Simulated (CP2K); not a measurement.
**revPBE-D3(BJ)/TZV2P-MOLOPT-PBE-GTH (core potential) run of CH8BNSi (SMILES BN(C)[SiH3])**

Aim: the energy change on altering one bond length of CH8BNSi at revPBE-D3(BJ)/TZV2P-MOLOPT-PBE-GTH (core potential), from 2 runs. 

The calculation is run with CP2K 2026.2.

## 1. The system as given

The species is CH8BNSi (12 atoms), meant as a singlet with charge 0. SMILES: `BN(C)[SiH3]`. Geometry: relaxed at PBE0-D4/def2-TZVP.

Bond lengths: B1–N2 1.396 Å, N2–C3 1.458 Å, N2–Si4 1.751 Å, B1–H5 1.197 Å, B1–H6 1.200 Å, C3–H7 1.090 Å, C3–H8 1.095 Å, C3–H9 1.095 Å, Si4–H10 1.488 Å, Si4–H11 1.479 Å, Si4–H12 1.488 Å. Some angles: B1–N2–C3 121.9°, B1–N2–Si4 122.4°, C3–N2–Si4 115.8°, N2–B1–H5 119.3°, N2–B1–H6 119.3°, N2–C3–H7 109.8°, N2–C3–H8 111.1°, N2–C3–H9 111.1°, N2–Si4–H10 109.3°, N2–Si4–H11 109.3°.

## 2. A single-point energy at revPBE-D3(BJ)/TZV2P-MOLOPT-PBE-GTH (core potential)

Input file molecule.xyz:

```xyz
12

B      0.889800     0.833600     1.104200
N      0.070800     0.136300     0.215000
C     -1.362600    -0.009500     0.440600
Si     0.692900    -0.617800    -1.237300
H      2.061000     0.924100     0.872700
H      0.404800     1.328800     2.083400
H     -1.643400     0.494400     1.365400
H     -1.938000     0.428000    -0.381600
H     -1.644100    -1.064500     0.520900
H      0.397600    -2.076100    -1.200500
H      2.150200    -0.383200    -1.324900
H     -0.002200    -0.049200    -2.424100
```

Input file calc.inp:

```
&force_eval
   method Quickstep
   &dft
      basis_set_file_name BASIS_MOLOPT_UZH
      potential_file_name POTENTIAL_UZH
      &qs
         method GPW
         eps_default 1.0E-10
      &end qs
      &mgrid
         cutoff 400
         rel_cutoff 50
         ngrids 4
      &end mgrid
      &poisson
         periodic NONE
         poisson_solver MULTIPOLE
      &end poisson
      ! self-consistent field
      &scf
         scf_guess ATOMIC
         eps_scf 1.0E-06
         max_scf 30
         &ot
            minimizer CG
            preconditioner FULL_ALL
         &end ot
         &outer_scf
            eps_scf 1.0E-06
            max_scf 10
         &end outer_scf
      &end scf
      ! exchange and correlation
      &xc
         &xc_functional
            &pbe
               parametrization REVPBE
            &end pbe
         &end xc_functional
         &vdw_potential
            potential_type PAIR_POTENTIAL
            &pair_potential
               type DFTD3(BJ)
               parameter_file_name dftd3.dat
               reference_functional revPBE
               r_cutoff 15
            &end pair_potential
         &end vdw_potential
      &end xc
      ! extra output
      &print
         &moments
            periodic F
            reference COM
            max_moment 1
         &end moments
         &mo_cubes
            nlumo 3
            nhomo -1
            write_cube F
         &end mo_cubes
         &hirshfeld OFF
         &end hirshfeld
      &end print
   &end dft
   ! structure
   &subsys
      &cell
         abc 11.1 10.4 11.5
         periodic NONE
      &end cell
      &topology
         coord_file_name molecule.xyz
         coord_file_format XYZ
         &center_coordinates
         &end center_coordinates
      &end topology
      &kind B
         basis_set TZV2P-MOLOPT-PBE-GTH-q3
         potential GTH-PBE-q3
      &end kind
      &kind N
         basis_set TZV2P-MOLOPT-PBE-GTH-q5
         potential GTH-PBE-q5
      &end kind
      &kind C
         basis_set TZV2P-MOLOPT-PBE-GTH-q4
         potential GTH-PBE-q4
      &end kind
      &kind Si
         basis_set TZV2P-MOLOPT-PBE-GTH-q4
         potential GTH-PBE-q4
      &end kind
      &kind H
         basis_set TZV2P-MOLOPT-PBE-GTH-q1
         potential GTH-PBE-q1
      &end kind
   &end subsys
&end force_eval

&global
   project_name calc
   run_type ENERGY
   print_level MEDIUM
&end global
```

Run with:

```bash
$ OMP_NUM_THREADS=1 cp2k.psmp -i calc.inp > calc.out 2>&1
```

The program printed:

```text
CP2K| version string:                                       CP2K version 2026.2
[...]
 GLOBAL| Method name                                                        CP2K
[...]
 GLOBAL| Run type                                                         ENERGY
[...]
 DFT| Spin restricted Kohn-Sham (RKS) calculation                            RKS
 DFT| Multiplicity                                                             1
[...]
 DFT| Charge                                                                   0
[...]
 FUNCTIONAL| PBE:
[...]
 QS| Method:                                                                 GPW
[...]
 QS| Density cutoff [a.u.]:                                                200.0
[...]
 QS| Relative density cutoff [a.u.]:                                        25.0
[...]
                             - Atoms:                                         12
[...]
                             - Spherical basis functions:                    228
[...]
 Number of electrons:                                                         24
[...]
     1 OT CG       0.15E+00    1.8     0.10505201       -24.5730454797 -2.46E+01
[...]
    22 OT CG       0.13E+00    1.8     0.00000070       -27.2271416921 -3.58E-10
  *** SCF run converged in    22 steps ***
[...]
  Overlap energy of the core charge distribution:               0.00000492856117
  Self energy of the core charge distribution:                -65.74245304006720
  Core Hamiltonian energy:                                     19.85833095969407
  Hartree energy:                                              28.17760124309806
  Exchange-correlation energy:                                 -9.49825076777590
  Dispersion energy:                                           -0.02237501561253
  Total energy:                                               -27.22714169210233
[...]
                     Mulliken Population Analysis
 #  Atom  Element  Kind  Atomic population                           Net charge
       1     B        1          2.626955                              0.373045
       2     N        2          5.634924                             -0.634924
       3     C        3          3.628042                              0.371958
       4     Si       4          3.583532                              0.416468
       5     H        5          1.068780                             -0.068780
       6     H        5          1.055323                             -0.055323
       7     H        5          1.056213                             -0.056213
       8     H        5          1.037918                             -0.037918
       9     H        5          1.037798                             -0.037798
      10     H        5          1.096199                             -0.096199
      11     H        5          1.077755                             -0.077755
      12     H        5          1.096560                             -0.096560
[...]
  Dipole moment [Debye]
    X= -0.1281866E+01 Y= -0.6081830E+00 Z= -0.5797886E+00  Total=      1.5327174
[...]
 WARNING : did not converge in ot_eigensolver
 number of iterations          299  exceeded maximum
 current gradient / target gradient   3.3470954983643732E-004  /    1.0000000000000001E-005
[...]
 HOMO - LUMO gap [eV] :    5.768483
 ENERGY| Total FORCE_EVAL ( QS ) energy [hartree]            -27.227141692102332
[...]
```

It took 69 s on 1 thread of Arm Neoverse V1, shared host; peak memory 0.98 GiB.

## 3. The distorted shape

Input file mol.inp:

```
&GLOBAL
  PROJECT_NAME mol
  RUN_TYPE ENERGY
  PRINT_LEVEL MEDIUM
&END

&FORCE_EVAL
  METHOD QS
  &DFT
    BASIS_SET_FILE_NAME BASIS_MOLOPT_UZH
    POTENTIAL_FILE_NAME POTENTIAL_UZH
    &QS
      METHOD GPW
      EPS_DEFAULT 1.0E-10
    &END
    &MGRID
      CUTOFF 400
      REL_CUTOFF 50
      NGRIDS 4
    &END
    &POISSON
      PERIODIC NONE
      POISSON_SOLVER MULTIPOLE
    &END
    &SCF
      SCF_GUESS ATOMIC
      EPS_SCF 1.0E-06
      MAX_SCF 30
      &OT
        MINIMIZER CG
        PRECONDITIONER FULL_ALL
      &END
      &OUTER_SCF
        EPS_SCF 1.0E-06
        MAX_SCF 10
      &END
    &END
    &XC
      &XC_FUNCTIONAL
        &PBE
          PARAMETRIZATION REVPBE
        &END
      &END
      &VDW_POTENTIAL
        POTENTIAL_TYPE PAIR_POTENTIAL
        &PAIR_POTENTIAL
          TYPE DFTD3(BJ)
          PARAMETER_FILE_NAME dftd3.dat
          REFERENCE_FUNCTIONAL revPBE
          R_CUTOFF 15
        &END
      &END
    &END
    &PRINT
      &MOMENTS
        PERIODIC F
        REFERENCE COM
        MAX_MOMENT 1
      &END
      &MO_CUBES
        NLUMO 3
        NHOMO -1
        WRITE_CUBE F
      &END
      &HIRSHFELD OFF
      &END
    &END
  &END
  &SUBSYS
    &CELL
      ABC 11.4 10.4 11.5
      PERIODIC NONE
    &END
    &COORD
      B      1.177477     0.614867     1.515267
      N      0.358477    -0.082433     0.626067
      C     -1.074923    -0.228233     0.851667
      Si     0.980577    -0.836533    -0.826233
      H      2.348677     0.705367     1.283767
      H      0.692477     1.110067     2.494467
      H     -1.355723     0.275667     1.776467
      H     -1.938000     0.428000    -0.381600
      H     -1.356423    -1.283233     0.931967
      H      0.685277    -2.294833    -0.789433
      H      2.437877    -0.601933    -0.913833
      H      0.285477    -0.267933    -2.013033
    &END
    &TOPOLOGY
      &CENTER_COORDINATES
      &END
    &END
    &KIND B
      BASIS_SET TZV2P-MOLOPT-PBE-GTH-q3
      POTENTIAL GTH-PBE-q3
    &END
    &KIND N
      BASIS_SET TZV2P-MOLOPT-PBE-GTH-q5
      POTENTIAL GTH-PBE-q5
    &END
    &KIND C
      BASIS_SET TZV2P-MOLOPT-PBE-GTH-q4
      POTENTIAL GTH-PBE-q4
    &END
    &KIND Si
      BASIS_SET TZV2P-MOLOPT-PBE-GTH-q4
      POTENTIAL GTH-PBE-q4
    &END
    &KIND H
      BASIS_SET TZV2P-MOLOPT-PBE-GTH-q1
      POTENTIAL GTH-PBE-q1
    &END
  &END
&END
```

Run with:

```bash
$ OMP_NUM_THREADS=1 cp2k.psmp -i mol.inp > mol.out 2>&1
```

The program printed (excerpt; [...] marks lines left out):

```text
CP2K| version string:                                       CP2K version 2026.2
[...]
 GLOBAL| Method name                                                        CP2K
[...]
 GLOBAL| Run type                                                         ENERGY
[...]
 DFT| Spin restricted Kohn-Sham (RKS) calculation                            RKS
 DFT| Multiplicity                                                             1
[...]
 DFT| Charge                                                                   0
[...]
 FUNCTIONAL| PBE:
[...]
 QS| Method:                                                                 GPW
[...]
 QS| Density cutoff [a.u.]:                                                200.0
[...]
 QS| Relative density cutoff [a.u.]:                                        25.0
[...]
                             - Atoms:                                         12
[...]
                             - Spherical basis functions:                    228
[...]
 Number of electrons:                                                         24
[...]
     1 OT CG       0.15E+00    1.9     0.11135848       -24.5613596534 -2.46E+01
[...]
    22 OT CG       0.10E+00    1.9     0.00000051       -27.1617877712 -1.44E-10
  *** SCF run converged in    22 steps ***
[...]
  Overlap energy of the core charge distribution:               0.00000464573649
  Self energy of the core charge distribution:                -65.74245304006720
  Core Hamiltonian energy:                                     19.53748573418684
  Hartree energy:                                              28.43566234617141
  Exchange-correlation energy:                                 -9.36853704333474
  Dispersion energy:                                           -0.02395041387353
  Total energy:                                               -27.16178777118073
[...]
                     Mulliken Population Analysis
 #  Atom  Element  Kind  Atomic population                           Net charge
       1     B        1          2.628047                              0.371953
       2     N        2          5.667252                             -0.667252
       3     C        3          3.680295                              0.319705
[...]
  Dipole moment [Debye]
    X= -0.6103940E+00 Y= -0.7856584E+00 Z= -0.1706988E+00  Total=      1.0094444
[...]
 HOMO - LUMO gap [eV] :    5.109732
 ENERGY| Total FORCE_EVAL ( QS ) energy [hartree]            -27.161787771180734
[...]
```

Run time: 73 s. Hardware: 1 thread of Arm Neoverse V1, shared host; peak memory 1 GiB.

## 4. Summary of results

At revPBE-D3(BJ)/TZV2P-MOLOPT-PBE-GTH (core potential):

| quantity | value |
| --- | --- |
| first shape: total energy | -27.22714 Eh |
| first shape: dipole moment | 1.53 D |
| first shape: HOMO energy | -6.70 eV |
| first shape: LUMO energy | -0.93 eV |
| first shape: HOMO–LUMO gap | 5.77 eV |
| first shape: dispersion energy | -58.75 kJ/mol |
| distorted shape: total energy | -27.16179 Eh |
| distorted shape: dipole moment | 1.01 D |
| distorted shape: HOMO energy | -6.65 eV |
| distorted shape: LUMO energy | -1.54 eV |
| distorted shape: HOMO–LUMO gap | 5.11 eV |
| distorted shape: dispersion energy | -62.88 kJ/mol |
| energy change with the C3–H8 bond stretched from 1.095 to 1.642 Å | 1.778 eV |

**Reading.** With the C3–H8 bond stretched from 1.095 to 1.642 Å the energy rises by 1.78 eV (41 kcal/mol). The first shape isn't relaxed at this level, so the change isn't measured from a minimum.
